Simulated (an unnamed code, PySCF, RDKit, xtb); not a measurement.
**Solving CH3AlFGe−, step by step**

Given the formula CH3AlFGe− (charge -1) and nothing else, which arrangement of the atoms is the most stable in the gas at 600 K, and what are its properties?

Plan: many cheap relaxations first (GFN2-xTB), then density-functional screening, relaxation at r2SCAN-D4/def2-SVPD, vibrations and a final energy. The numbers are computed, not measured.

4 further runs of the same task are left out: 4 set aside as unsound or not needed.

## Step 1: Candidates

All bonding patterns within simple valence rules are listed by program: one Lewis structure each, at most two rings and one unusual centre or charged pair. O–O, O–halogen and N–halogen bonds and N–N–N chains are not drawn. That gives 74 candidates.

c019 F[C@@H]1[AlH2-][Ge]1 (triplet); c032 F[C@@H]1[AlH][GeH-]1; c052 [CH2-][Ge-]([F])[AlH+]; c056 [CH2-][AlH][Ge][F] (triplet); c061 [F][AlH][C-]=[GeH2]; c071 [F][GeH-][CH2][Al] (triplet); c086 [CH2-][Ge@H]([F])[Al]; c090 [F][GeH-][CH2][Al]; c104 [F][AlH2-][CH]=[Ge] (triplet); c135 F[C]([AlH3-])=[Ge]; c140 F[CH-][AlH][GeH] (triplet); c141 [F]/[GeH]=[C-]\[AlH2]; c154 [F]/[Ge-]=[CH]\[AlH2]; c181 F/[CH]=[Ge-]/[AlH2]; c186 F[C]([AlH2])=[GeH-]; c190 [F][Ge-]1[CH2][AlH]1; c213 [CH2-][Al+][GeH-][F]; c217 [F][Ge@@H]1[C][AlH2-]1 (triplet); c228 F[C]1=[GeH][AlH2-]1; c232 [C]=[Ge]([F])[AlH3-] (triplet); c259 [F][Al+][CH-][GeH2-]; c281 [F][AlH2-][CH]=[Ge]; c290 F[CH-][GeH2][Al]; c297 F[CH-][AlH][GeH]; c305 [CH-]=[GeH][AlH][F]; c311 [F]/[Ge-]=[CH]/[AlH2]; c314 F[C]#[Ge][AlH3-]; c356 [CH-]=[Ge@H-]([F])[AlH+]; c357 [F][Al@@H-]1[C][GeH2]1 (triplet); c378 [CH2]=[Ge-][AlH][F]; c394 F[C-]([Al])[GeH3]; c413 [F][GeH2][CH-][Al] (triplet); c414 F[C@H]([Al])[GeH2-] (triplet); c439 F[CH2][GeH-][Al] (triplet); c442 F[CH2][GeH-][Al]; c501 [CH2-][GeH-][Al+][F]; c514 [F][Al]1[CH-][GeH2]1; c523 [F][GeH-][CH-][AlH+]; c531 F[C-]([AlH+])[GeH2-]; c555 [F][GeH2][CH-][Al]; and 34 more.

Candidates are built by distance geometry, with a force field where one applies, in up to four conformers (letters a to d). 10 starts with atoms placed at random are added, to find patterns that the rules miss.

## Step 2: Cheap relaxation of all starts

All 95 starts are relaxed the same way. One of them, c394a (enumerated, embedded by distance geometry and UFF), in full:

Contents of start.xyz:

```xyz
7
c394a
C      0.070836    -1.003411     0.806876
Al     1.222951     0.596144     0.860674
F      0.757458    -2.107998     1.285969
Ge    -1.459802    -0.689992     1.929479
H     -2.230913     0.564882     1.354299
H     -2.374343    -1.953774     1.909815
H     -0.998955    -0.420701     3.388542
```

Run with:

```console
$ xtb start.xyz --gfn 2 --opt --chrg -1
```

Output, shortened:

```text
* xtb version 6.7.1
[...]
          :  # basis functions                  31          :
[...]
          :  # electrons                        22          :
[...]
          :  Hamiltonian                  GFN2-xTB          :
[...]
          :  net charge                         -1          :
          :  unpaired electrons                  0          :
[...]
   *** convergence criteria satisfied after 16 iterations ***
[...]
   *** GEOMETRY OPTIMIZATION CONVERGED AFTER 22 ITERATIONS ***
[...]
   *** convergence criteria satisfied after 3 iterations ***
[...]
         ::                     SUMMARY                     ::
         :::::::::::::::::::::::::::::::::::::::::::::::::::::
         :: total energy             -11.449761443216 Eh    ::
         :: gradient norm              0.000464706600 Eh/a0 ::
         :: HOMO-LUMO gap              2.203501184828 eV    ::
         ::.................................................::
         :: SCC energy               -11.490961489821 Eh    ::
         :: -> isotropic ES            0.125727534439 Eh    ::
         :: -> anisotropic ES          0.000484450645 Eh    ::
         :: -> anisotropic XC         -0.006919972022 Eh    ::
         :: -> dispersion             -0.006217227933 Eh    ::
         :: repulsion energy           0.041200046605 Eh    ::
         :: add. restraining           0.000000000000 Eh    ::
         :: total charge              -1.000000000000 e     ::
         :::::::::::::::::::::::::::::::::::::::::::::::::::::
[...]
        11        2.0000           -0.1079308              -2.9369 (HOMO)
        12                         -0.0269536              -0.7334 (LUMO)
[...]
          | TOTAL ENERGY              -11.449761443216 Eh   |
          | GRADIENT NORM               0.000464706600 Eh/α |
          | HOMO-LUMO GAP               2.203501184828 eV   |
           -------------------------------------------------
[...]
```

## Step 3: The minima found

90 of the 95 relaxations converged; 24 ended on a minimum already found. 66 distinct structures remain, the lowest 22 here:

```
label             start             SMILES after     spin  energy (kcal/mol)           note
c290b  drawn and random    [F][AlH2]1[CH][Ge]1 ‡  singlet                0.0  bonds changed
c860a             drawn    [F][AlH2]1[CH][Ge]1 ‡  singlet                0.8  bonds changed
c305a             drawn    [F][AlH2]1[CH][Ge]1 ‡  singlet                1.0  bonds changed
c916a             drawn    [F][AlH2]1[CH][Ge]1 ‡  singlet                3.2  bonds changed
c259a  drawn and random      [F][AlH][CH]=[GeH-]  singlet               21.0  bonds changed
c594a             drawn      [F][AlH][CH]=[GeH-]  singlet               21.6  bonds changed
c898a             drawn      [F][AlH][CH]=[GeH-]  singlet               21.6               
c514a             drawn  [F][Al@@H-]1[CH]=[GeH]1  singlet               21.6  bonds changed
 c326            random  [F][Al@@H-]1[CH]=[GeH]1  singlet               21.6               
c052a             drawn      [CH2]=[Ge-][AlH][F]  singlet               22.3  bonds changed
c523a             drawn      [F][Ge][CH][AlH2] ‡  singlet               27.2  bonds changed
 c712            random      [F][Ge][CH][AlH2] ‡  singlet               27.2               
c311a             drawn    [F]/[Ge-]=[CH]/[AlH2]  singlet               27.5               
c154a             drawn    [F]/[Ge-]=[CH]\[AlH2]  singlet               29.8               
c928a             drawn   [F][Al@@H-]1[CH2][Ge]1  singlet               30.9               
c556a             drawn     [F][Al]1[CH2][GeH-]1  singlet               35.1               
c796a             drawn   [F][Al@@H-]1[CH2][Ge]1  triplet               41.9               
c501a             drawn   [CH2][Ge][Al][F].[H] ‡  singlet               46.6     fell apart
c190a             drawn     [F][Ge-]1[CH2][AlH]1  singlet               51.0               
c808a             drawn    [F][AlH2]1[CH][Ge]1 ‡  triplet               53.9  bonds changed
c961a             drawn       [CH3][Ge][Al][F] ‡  singlet               55.1  bonds changed
c884a             drawn     [CH2-][Al]([F])[GeH]  singlet               55.2
```

‡ marks the bonded skeleton alone, with all bonds drawn single: no Lewis structure was assigned that passes a check against the bond lengths.

GFN2-xTB has no spin polarisation, so it can't rank spin states and is rough for open shells.

## Step 4: Second filter: single points

A choice of the minima (the low ones first, few conformers of a pattern, up to a cap) and the lowest that fell apart get a single point at r2SCAN-D4/def2-SVPD on the tight-binding geometry, and one at HF/STO-3G for comparison. The lowest singlets are also tried as triplets at the same geometry (label ending in t). Within 40 kcal/mol but not screened, among others: c305a, c916a, c898a. The first, c290b:

Contents of input.yaml:

```yaml
crystal:
  periodic: [false, false, false]
  atoms:
    - {symbol: C, position_ang: [-1.984344, 2.051958, -0.336969]}
    - {symbol: Al, position_ang: [-0.072614, 2.202521, -1.075168]}
    - {symbol: F, position_ang: [-0.104063, 2.148400, -2.770627]}
    - {symbol: Ge, position_ang: [-1.444662, 2.153273, 1.339807]}
    - {symbol: H, position_ang: [-2.828998, 1.957822, -1.013736]}
    - {symbol: H, position_ang: [0.636492, 3.610163, -0.683112]}
    - {symbol: H, position_ang: [0.877445, 0.975893, -0.599044]}
basis:
  gaussian:
    orbitals: def2-SVPD
total_charge: -1
scf:
  lower_state_search: "off"
hamiltonian:
  xc: {name: r2SCAN}
  dispersion: d4
```

Run with:

```console
$ dft run input.yaml --threads 2 --pin off --max-ram 4350MiB --events-out events.jsonl --progress --plain --runs-dir runs
```

Output, shortened:

```text
Warning: RAYON_NUM_THREADS=2 ignored (pool sized by the plan → 2); use --threads N
Functional definition: r2SCAN
  name "r2SCAN"
[...]
1184 factors; their error is unknown
[...]
mean field -66905.17139323 eV, -2458.7196987470 hartree, gradient 3.2e-6 eV, S^2 0.000000; 0 other end points of the search recorded, 0 dependent functions left out
reference -66905.17140905 eV, -2458.7196993286 hartree; 32, 32 occupied and 97, 97 virtual orbitals, 1184 factors
Total energy: -66905.21410114 eV, -2458.7212682338 hartree
Checks for a lower state left out: stability, starts, cluster_reference, orbital_swaps, neighbouring_geometries, increment
```

It took 2.7 s on 2 threads of AMD EPYC 7R43 (Zen 3), shared host.

Relative energies in kcal/mol, each column from its lowest structure that stays in one piece:

```
 label                   SMILES     spin  GFN2-xTB  HF/STO-3G  r2SCAN-D4/def2-SVPD
 c796a   [F][Al@@H-]1[CH2][Ge]1  triplet      41.9        0.0                  0.0
 c928a   [F][Al@@H-]1[CH2][Ge]1  singlet      30.9       23.5                  0.1
 c860a    [F][AlH2]1[CH][Ge]1 ‡  singlet       0.8        0.0                  0.3
 c052a      [CH2]=[Ge-][AlH][F]  singlet      22.3       10.4                  2.7
 c556a     [F][Al]1[CH2][GeH-]1  singlet      35.1       32.4                  2.7
 c259a      [F][AlH][CH]=[GeH-]  singlet      21.0       32.1                  5.0
 c594a      [F][AlH][CH]=[GeH-]  singlet      21.6       33.3                  6.5
 c290b    [F][AlH2]1[CH][Ge]1 ‡  singlet       0.0        6.2                  7.3
 c514a  [F][Al@@H-]1[CH]=[GeH]1  singlet      21.6       40.1                 10.3
  c326  [F][Al@@H-]1[CH]=[GeH]1  singlet      21.6       40.5                 10.6
 c154a    [F]/[Ge-]=[CH]\[AlH2]  singlet      29.8       44.4                 19.5
 c311a    [F]/[Ge-]=[CH]/[AlH2]  singlet      27.5       48.8                 24.1
 c523a      [F][Ge][CH][AlH2] ‡  singlet      27.2       50.5                 26.5
  c712      [F][Ge][CH][AlH2] ‡  singlet      27.2       50.6                 26.8
 c501a   [CH2][Ge][Al][F].[H] ‡  singlet      46.6       83.9                 28.1
 c104a      [F][AlH2][CH][Ge] ‡  triplet      55.5       18.0                 35.6
 c808a    [F][AlH2]1[CH][Ge]1 ‡  triplet      53.9       28.9                 36.4
c052at      [CH2]=[Ge-][AlH][F]  triplet         –          –                 39.2
```

‡ marks the bonded skeleton alone, with all bonds drawn single: no Lewis structure was assigned that passes a check against the bond lengths.

Measured from c796a, GFN2-xTB misplaces c808a by 24 kcal/mol against r2SCAN-D4/def2-SVPD, so minima dropped on its energies alone could hide the lowest isomer.

## Step 5: Relaxing the best candidates

6 candidates are relaxed at r2SCAN-D4/def2-SVPD (chosen among the lowest in one piece, with other spins of them). The first, c796a:

Contents of input.yaml:

```yaml
basis:
  gaussian:
    orbitals: def2-SVPD
crystal:
  periodic: [false, false, false]
  atoms:
    - symbol: C
      position_ang: [1.665454, -0.765720, 0.180513]
    - symbol: Al
      position_ang: [-0.176264, -0.664308, -0.631110]
    - symbol: F
      position_ang: [-0.414980, -0.502874, -2.321935]
    - symbol: Ge
      position_ang: [0.684928, -2.540057, 0.625082]
    - symbol: H
      position_ang: [-1.227359, 0.461469, -0.113190]
    - symbol: H
      position_ang: [1.908403, -0.106139, 1.027439]
    - symbol: H
      position_ang: [2.562249, -0.810737, -0.457828]
total_charge: -1
magnetization:
  spin_polarized: true
  initial_magnetization: 2
hamiltonian:
  xc: r2scan
  dispersion: d4
relax:
  f_tol: 0.003
```

Run with:

```console
$ dft run input.yaml --threads 2 --pin off --max-ram 4350MiB --events-out events.jsonl --progress --plain --runs-dir runs
```

Output, shortened:

```text
Warning: RAYON_NUM_THREADS=2 ignored (pool sized by the plan → 2); use --threads N
[...]
Functional definition: r2SCAN
  name "r2SCAN"
[...]
1184 factors; their error is unknown
[...]
mean field -66905.48919317 eV, -2458.7313776796 hartree, gradient 2.0e-5 eV, S^2 2.009834; 0 other end points of the search recorded, 0 dependent functions left out
[...]
reference -66905.48921535 eV, -2458.7313784946 hartree; 33, 31 occupied and 96, 98 virtual orbitals, 1184 factors
[...]
Atom 2 at    -0.299012    -0.553936    -2.363243 Å, force     0.000048    -0.000239    -0.000527 eV/Å
Atom 3 at     0.768872    -2.574943     0.695820 Å, force     0.000293    -0.001637    -0.000033 eV/Å
Atom 4 at    -1.309265     0.439266    -0.034019 Å, force    -0.001263     0.001558     0.000655 eV/Å
Atom 5 at     1.886346    -0.133627     1.024408 Å, force     0.000572     0.000793    -0.000037 eV/Å
Atom 6 at     2.468081    -0.873801    -0.528181 Å, force     0.000268     0.000026     0.000013 eV/Å
Dipole moment:     0.314406     0.013654     0.141600 e Å
```

Wall time 1.7 min (2 threads of AMD EPYC 7R43 (Zen 3), shared host).

Energy change by step (eV): 0.0000, -0.1906, -0.2378, -0.2571, -0.2591, -0.2491, -0.2628, -0.2629, -0.2629.

After the run. Bond lengths: C1–Al2 1.952 Å, Al2–F3 1.723 Å, C1–Ge4 2.061 Å, Al2–H5 1.607 Å, C1–H6 1.104 Å, C1–H7 1.103 Å. Angles: C1–Al2–F3 119.7°, Al2–C1–Ge4 83.1°, C1–Al2–H5 125.8°, F3–Al2–H5 109.9°, Al2–C1–H6 116.9°, Al2–C1–H7 116.2°, Ge4–C1–H6 114.0°, Ge4–C1–H7 113.5°, H6–C1–H7 110.7°.

## Step 6: The relaxed candidates

```
label     spin  r2SCAN-D4/def2-SVPD (kcal/mol)  r2SCAN-D4/def2-SVPD, relaxed (kcal/mol)     time                                     note
c796a  triplet                             0.0                                      0.0  1.7 min                                         
c860a  singlet                             0.3                                      1.5     60 s      rearranged to [CH]1[AlH2][F][Ge]1 ‡
c052a  singlet                             2.7                                      1.9  2.2 min                    same minimum as c928a
c928a  singlet                             0.1                                      1.9     34 s                                         
c259a  singlet                             5.0                                      2.5     41 s                                         
c556a  singlet                             2.7                                      3.7     59 s  rearranged to [F][Al]12[H][Ge]1[CH2]2 ‡
```

‡ marks the bonded skeleton alone, with all bonds drawn single: no Lewis structure was assigned that passes a check against the bond lengths.

c796a: Bond lengths: C1–Al2 1.952 Å, Al2–F3 1.723 Å, C1–Ge4 2.061 Å, Al2–H5 1.607 Å, C1–H6 1.104 Å, C1–H7 1.103 Å. Angles: C1–Al2–F3 119.7°, Al2–C1–Ge4 83.1°, C1–Al2–H5 125.8°, F3–Al2–H5 109.9°, Al2–C1–H6 116.9°, Al2–C1–H7 116.2°, Ge4–C1–H6 114.0°, Ge4–C1–H7 113.5°, H6–C1–H7 110.7°.

c860a: Bond lengths: C1–Al2 1.970 Å, Al2–F3 1.838 Å, C1–Ge4 1.810 Å, C1–H5 1.098 Å, Al2–H6 1.631 Å, Al2–H7 1.631 Å. Angles: C1–Al2–F3 88.7°, Al2–C1–Ge4 98.5°, C1–Al2–H6 119.6°, C1–Al2–H7 119.6°, F3–Al2–H6 107.4°, F3–Al2–H7 107.5°, Al2–C1–H5 135.4°, Ge4–C1–H5 126.1°, H6–Al2–H7 110.1°.

c052a: Bond lengths: Al2–F3 1.735 Å, C1–Ge4 1.907 Å, Al2–Ge4 2.424 Å, C1–H5 1.102 Å, C1–H6 1.120 Å, Al2–H7 1.620 Å. Angles: F3–Al2–Ge4 120.9°, C1–Ge4–Al2 59.6°, F3–Al2–H7 106.5°, Ge4–Al2–H7 132.4°, Ge4–C1–H5 121.6°, Ge4–C1–H6 131.6°, H5–C1–H6 106.1°.

c928a: Bond lengths: Al2–F3 1.735 Å, C1–Ge4 1.907 Å, Al2–Ge4 2.424 Å, Al2–H5 1.620 Å, C1–H6 1.120 Å, C1–H7 1.102 Å. Angles: F3–Al2–Ge4 120.9°, C1–Ge4–Al2 59.6°, F3–Al2–H5 106.4°, Ge4–Al2–H5 132.4°, Ge4–C1–H6 131.6°, Ge4–C1–H7 121.6°, H6–C1–H7 106.1°.

## Step 7: Are they minima? Harmonic frequencies

The lowest few in one piece go on as finalists (c556a drops out). Harmonic vibrations at r2SCAN-D4/def2-SVPD test each finalist and give the zero-point energy and the thermal terms. The first, c796a:

Contents of input.yaml:

```yaml
crystal:
  periodic: [false, false, false]
  atoms:
    - {symbol: C, position_ang: [1.615989, -0.771989, 0.165479]}
    - {symbol: Al, position_ang: [-0.128581, -0.459337, -0.651294]}
    - {symbol: F, position_ang: [-0.299012, -0.553936, -2.363243]}
    - {symbol: Ge, position_ang: [0.768872, -2.574943, 0.695820]}
    - {symbol: H, position_ang: [-1.309265, 0.439266, -0.034019]}
    - {symbol: H, position_ang: [1.886346, -0.133627, 1.024408]}
    - {symbol: H, position_ang: [2.468081, -0.873801, -0.528181]}
basis:
  gaussian:
    orbitals: def2-SVPD
total_charge: -1
magnetization:
  spin_polarized: true
  initial_magnetization: 2
hamiltonian:
  xc: r2scan
  dispersion: d4
scf:
  lower_state_search: off
phonons: {}
```

Run with:

```console
$ dft run input.yaml --threads 2 --pin off --max-ram 4350MiB --events-out events.jsonl --progress --plain --runs-dir runs
```

Output, shortened:

```text
Warning: RAYON_NUM_THREADS=2 ignored (pool sized by the plan → 2); use --threads N
Functional definition: r2SCAN
  name "r2SCAN"
[...]
1184 factors; their error is unknown
[...]
mean field -66905.75200358 eV, -2458.7410357840 hartree, gradient 8.7e-6 eV, S^2 2.010351; 0 other end points of the search recorded, 0 dependent functions left out
[...]
reference -66905.75202594 eV, -2458.7410366058 hartree; 33, 31 occupied and 96, 98 virtual orbitals, 1184 factors
[...]
Atom 5 at     1.886346    -0.133627     1.024408 Å, force     0.000559     0.000769    -0.000062 eV/Å
Atom 6 at     2.468081    -0.873801    -0.528181 Å, force     0.000415     0.000117     0.000048 eV/Å
Dipole moment:     0.314394     0.013685     0.141595 e Å
Vibrations: 113.98 181.28 205.15 371.58 493.61 557.47 606.74 639.15 690.33 716.95 772.49 1309.52 1828.58 3007.03 3087.78 cm⁻¹, zero-point energy 0.903946 eV
Checks for a lower state left out: stability, starts, cluster_reference, orbital_swaps, neighbouring_geometries, increment
```

Wall time 3.3 min (2 threads of AMD EPYC 7R43 (Zen 3), shared host).

## Step 8: Zero-point energy and free-energy terms

At 600 K and 1 atm, ideal gas, rigid rotor and harmonic oscillator:

```
label                  SMILES     spin  point group  lowest mode (cm⁻¹)  zero-point (kcal/mol)  G − E (kcal/mol)
c796a  [F][Al@@H-]1[CH2][Ge]1  triplet           C1                 114                   20.8             -27.3
c860a   [CH]1[AlH2][F][Ge]1 ‡  singlet           Cs                 153                   18.6             -26.4
c928a  [F][Al@@H-]1[CH2][Ge]1  singlet           C1                 132                   20.7             -25.9
c259a     [F][AlH][CH]=[GeH-]  singlet           Cs                  56                   18.6             -28.6
```

Chiral structures get −RT ln 2 for their mirror image.

‡ marks the bonded skeleton alone, with all bonds drawn single: no Lewis structure was assigned that passes a check against the bond lengths.

## Step 9: Energies at the top level

Each finalist gets a single point at CCSD(T)/def2-SVPD + MP2/def2-TZVPPD - MP2/def2-SVPD.

c796a, CCSD(T)/def2-SVPD:

Contents of input.yaml:

```yaml
crystal:
  periodic: [false, false, false]
  atoms:
    - symbol: C
      position_ang: [1.615989, -0.771989, 0.165479]
    - symbol: Al
      position_ang: [-0.128581, -0.459337, -0.651294]
    - symbol: F
      position_ang: [-0.299012, -0.553936, -2.363243]
    - symbol: Ge
      position_ang: [0.768872, -2.574943, 0.695820]
    - symbol: H
      position_ang: [-1.309265, 0.439266, -0.034019]
    - symbol: H
      position_ang: [1.886346, -0.133627, 1.024408]
    - symbol: H
      position_ang: [2.468081, -0.873801, -0.528181]
basis:
  gaussian:
    orbitals: def2-SVPD
total_charge: -1
magnetization:
  spin_polarized: true
  initial_magnetization: 2
correlation:
  method: ccsd_t
  frozen_orbitals: {Al: 5, H: 0, C: 1, Ge: 9, F: 1}
scf:
  omitted_lower_state_checks: [cluster_reference]
```

Run with:

```console
$ dft run input.yaml --threads 2 --pin off --max-ram 4350MiB --events-out events.jsonl --progress --plain --runs-dir runs
```

Output, shortened:

```text
Warning: RAYON_NUM_THREADS=2 ignored (pool sized by the plan → 2); use --threads N
Functional definition: HF
  name "HF"
[...]
1239 factors; integrals over basis functions are off by at most 1.3e-3 eV
[...]
mean field -66830.40171646 eV, -2455.9719638066 hartree, gradient 2.5e-6 eV, S^2 2.027883; 0 other end points of the search recorded, 0 dependent functions left out
16 core orbitals not correlated: weight in the atoms' cores, before any rotation towards them, 1.000 or more for the frozen orbitals, at most 0.000 for the correlated occupied ones
reference -66830.40171646 eV, -2455.9719638066 hartree; 17, 15 occupied and 96, 98 virtual orbitals, 1239 factors
second order -17.02085667 eV of doubles, -0.00000000 eV of singles
cycle   1  -17.02446995 eV  change   -3.6e-3 eV  update   1.2e-1
[...]
cycle  13  -17.65888260 eV  change   -1.1e-5 eV  update   1.4e-5
perturbative correction -0.57645818 eV, -0.0211844473 hartree
Total energy: -66848.63705724 eV, -2456.6421002200 hartree
Checks for a lower state left out: cluster_reference
```

Wall time 81 s (2 threads of AMD EPYC 7R43 (Zen 3), shared host); peak memory 1.7 GiB.

## Step 10: c796a at MP2/def2-TZVPPD

input.yaml: that of step 9 with these lines changed.

```diff
@@ -19,3 +19,3 @@
   gaussian:
-    orbitals: def2-SVPD
+    orbitals: def2-TZVPPD.json
 total_charge: -1
@@ -25,5 +25,3 @@
 correlation:
-  method: ccsd_t
+  method: mp2
   frozen_orbitals: {Al: 5, H: 0, C: 1, Ge: 9, F: 1}
-scf:
-  omitted_lower_state_checks: [cluster_reference]
```

The basis set def2-TZVPPD is read from a file made from the Basis Set Exchange's data (not shown).

Run with:

```console
$ dft run input.yaml --threads 2 --pin off --max-ram 4350MiB --events-out events.jsonl --progress --plain --runs-dir runs
```

Output, shortened:

```text
Warning: RAYON_NUM_THREADS=2 ignored (pool sized by the plan → 2); use --threads N
Functional definition: HF
  name "HF"
[...]
1366 factors; integrals over basis functions are off by at most 1.2e-3 eV
[...]
mean field -66844.29767659 eV, -2456.4826309222 hartree, gradient 4.3e-6 eV, S^2 2.030088; 0 other end points of the search recorded, 0 dependent functions left out
16 core orbitals not correlated: weight in the atoms' cores, before any rotation towards them, 1.000 or more for the frozen orbitals, at most 0.000 for the correlated occupied ones
reference -66844.29767659 eV, -2456.4826309222 hartree; 17, 15 occupied and 197, 199 virtual orbitals, 1366 factors
second order -20.07258255 eV of doubles, -0.00000000 eV of singles
Total energy: -66864.37025913 eV, -2457.2202847251 hartree
```

Run time: 12 s. Hardware: 2 threads of AMD EPYC 7R43 (Zen 3), shared host; peak memory 0.75 GiB.

(Continued in part 2 of 2.)
